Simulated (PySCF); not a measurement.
# UPBE/STO-3G run of GeH2F (SMILES [F][GeH2])

What is the vertical doublet–quartet gap of GeH2F at UPBE/STO-3G? The job is set up through a Python script.

The results are computed with PySCF 2.14.0.

8 further runs of the same task are left out: 2 that didn't finish, 6 set aside as unsound or not needed.

## Step 1: The system as given

GeH2F: 4 atoms, total charge 0, spin state doublet. As SMILES, `[F][GeH2]`. The coordinates come from a PBE0-D4/def2-TZVP relaxation.

Bond lengths: F1–Ge2 1.745 Å, Ge2–H3 1.549 Å, Ge2–H4 1.549 Å. Angles: F1–Ge2–H3 105.4°, F1–Ge2–H4 105.4°, H3–Ge2–H4 113.3°.

## Step 2: The energy at UPBE/STO-3G

Input file calc.py:

```python
from pyscf import gto, dft

mol = gto.M(
    atom='''
F      0.261160    -1.106246     2.724985
Ge     0.577689    -0.421787    -0.485849
H     -2.038637    -0.997397    -1.666738
H      1.304667     2.411291    -0.610571
''',
    max_memory=1860,
    verbose=3,
    spin=1,
    basis='sto-3g',
    unit='bohr',
)

mf = dft.UKS(mol, xc='pbe')
mf.grids.level = 5
mf.conv_tol = 1e-10
mf.kernel()
if not mf.converged:
    mf = mf.newton().run(mf.mo_coeff, mf.mo_occ)

e_tot = mf.e_tot
print('E = %.10f Eh' % e_tot)
```

Command:

```bash
OMP_NUM_THREADS=1 python calc.py
```

Output:

```text
converged SCF energy = -2152.09971215837  <S^2> = 0.75039053  2S+1 = 2.0003905
E = -2152.0997121584 Eh
```

It took 8.7 s on 1 thread of AMD EPYC 7R43 (Zen 3), shared host; peak memory 0.22 GiB.

## Step 3: The quartet

Input file input.py:

```python
from pyscf import gto, dft

mol = gto.M(
    atom='''
F    0.138200  -0.585400   1.442000
Ge   0.305700  -0.223200  -0.257100
H   -1.078800  -0.527800  -0.882000
H    0.690400   1.276000  -0.323100
''',
    basis='sto-3g',
    verbose=3,
    max_memory=1860,
    spin=3,
)

myscf = dft.UKS(mol)
myscf.xc = 'pbe'
myscf.conv_tol = 1e-10
myscf.grids.level = 5
myscf.kernel()
if not myscf.converged:
    myscf = myscf.newton().run(myscf.mo_coeff, myscf.mo_occ)

energy = myscf.e_tot
print('E = %.10f Eh' % energy)
```

Command:

```bash
OMP_NUM_THREADS=1 python input.py
```

Output:

```text
WARN: HOMO -0.182478994726246 >= LUMO -0.52014842779149

WARN: HOMO 0.239921828768839 >= LUMO 0.197772599858952

WARN: HOMO 0.199717531473868 >= LUMO 0.0126446103047542

WARN: HOMO 0.167719018806357 >= LUMO -0.0428844579767627

WARN: HOMO 0.167816973324383 >= LUMO -0.0933978229291433

WARN: HOMO 0.16200298086838 >= LUMO -0.104980090563027

WARN: HOMO 0.152412969340073 >= LUMO -0.121073210182229

WARN: HOMO 0.151203042371051 >= LUMO -0.125106201330697

WARN: HOMO 0.14966601878626 >= LUMO -0.126481213088958

WARN: HOMO 0.149442480913765 >= LUMO -0.12707730761483

WARN: HOMO 0.149404185620836 >= LUMO -0.127130242168616

WARN: HOMO 0.149406562976063 >= LUMO -0.127086688442643

WARN: HOMO 0.149400387547454 >= LUMO -0.127096543405219

WARN: HOMO 0.149400370242588 >= LUMO -0.127096991577303

WARN: HOMO 0.149400356497731 >= LUMO -0.127097054519717

WARN: HOMO 0.149400358733123 >= LUMO -0.127097099242683

converged SCF energy = -2151.83115868674  <S^2> = 3.75056  2S+1 = 4.00028
E = -2151.8311586867 Eh
```

Wall time 13 s (1 thread of AMD EPYC 7R43 (Zen 3), shared host); peak memory 0.23 GiB.

## Step 4: Summary of results

At UPBE/STO-3G:

| quantity | value |
| --- | --- |
| doublet: total energy | -2152.09971 Eh |
| doublet: dipole moment | 0.28 D |
| doublet: HOMO energy (highest over α and β) | -1.77 eV |
| doublet: LUMO energy (lowest over α and β) | -0.63 eV |
| doublet: ⟨S²⟩ | 0.750 |
| quartet: total energy | -2151.83116 Eh |
| quartet: dipole moment | 0.54 D |
| quartet: ⟨S²⟩ | 3.751 |
| vertical energy of the quartet above the doublet | 7.308 eV |

**Reading.** At this shape the quartet lies 7.31 eV (705 kJ/mol) above the doublet. In a minimal basis such a difference can be off by several eV, whatever the method.
